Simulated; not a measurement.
# Ti2FeS4: the cost of one run

Method: DFT PBE+U (U_eff = 4 eV on Fe 3d), scalar-relativistic, plane waves, PAW.

## Step 1: Starting point

Symmetry: C2/m, No. 12, monoclinic system. Conventional cell: a = 12.851 Å, b = 3.362 Å, c = 5.908 Å, α = 90.00°, β = 116.87°, γ = 90.00°. Around Ti (site symmetry m) lie 6 S at 2.42 to 2.48 Å. Around Fe (site symmetry 2/m) lie 6 S at 2.34 to 2.42 Å. Around S (site symmetry m) lie 1 Fe at 2.34 Å and 3 Ti at 2.42 to 2.44 Å. Around S (site symmetry m) lie 2 Fe at 2.42 Å and 3 Ti at 2.47 to 2.48 Å.

As a file:

```
Ti Fe S
1.0
     6.42529   -1.68111    0.00000
     6.42529    1.68111    0.00000
    -2.67044    0.00000    5.26991
Ti Fe S
2 1 4
Direct
  0.25510 0.25510 0.24494
  0.74490 0.74490 0.75506
  0.00000 0.00000 0.00000
  0.88137 0.88137 0.20649
  0.11863 0.11863 0.79351
  0.37638 0.37638 0.70903
  0.62362 0.62362 0.29097
```

The moments start at Ti 1.00; Fe 4.00 μB.

## Step 2: First run, at the start cell

Input file input.yaml:

```yaml
crystal:
  lattice:
    - [6.42529, -1.681109, 0.0]
    - [6.42529, 1.681109, 0.0]
    - [-2.670442, 0.0, 5.269907]
  atoms:
    - { symbol: Ti, position: [0.255098, 0.255098, 0.244938], spin: 1.0 }
    - { symbol: Ti, position: [0.744902, 0.744902, 0.755062], spin: 1.0 }
    - { symbol: Fe, position: [0.0, 0.0, 0.0], spin: 4.0 }
    - { symbol: S, position: [0.881369, 0.881369, 0.20649] }
    - { symbol: S, position: [0.118631, 0.118631, 0.79351] }
    - { symbol: S, position: [0.376375, 0.376375, 0.709026] }
    - { symbol: S, position: [0.623625, 0.623625, 0.290974] }
basis:
  ecutwfc: 420
  ecutrho_ratio: 4
kpoints:
  mp_grid: { grid: [4, 4, 3] }
hamiltonian:
  xc: pbe
  hubbard: { sites: [{ species: Fe, l: d, u_eff: 4.0 }] }
  pseudopotentials: { kind: paw, frozen_core: stored }
scf:
  occupations: { method: gaussian, width: 0.05 }
output:
  forces: true
  stress: true
  eigenvalues: true
  populations: true
  hubbard: { sites: [{ species: Fe, l: d }] }
magnetization:
  spin_polarized: true
```

Run with:

```bash
$ dft run input.yaml --threads 8 --pin off --max-ram 22528MiB --backend cpu --events-out ev --progress --plain --runs-dir out
```

Q: Estimate wall time and peak memory on 8 threads of Arm Neoverse V2, shared host.

About 70 s, with a peak of 1.2 GiB.
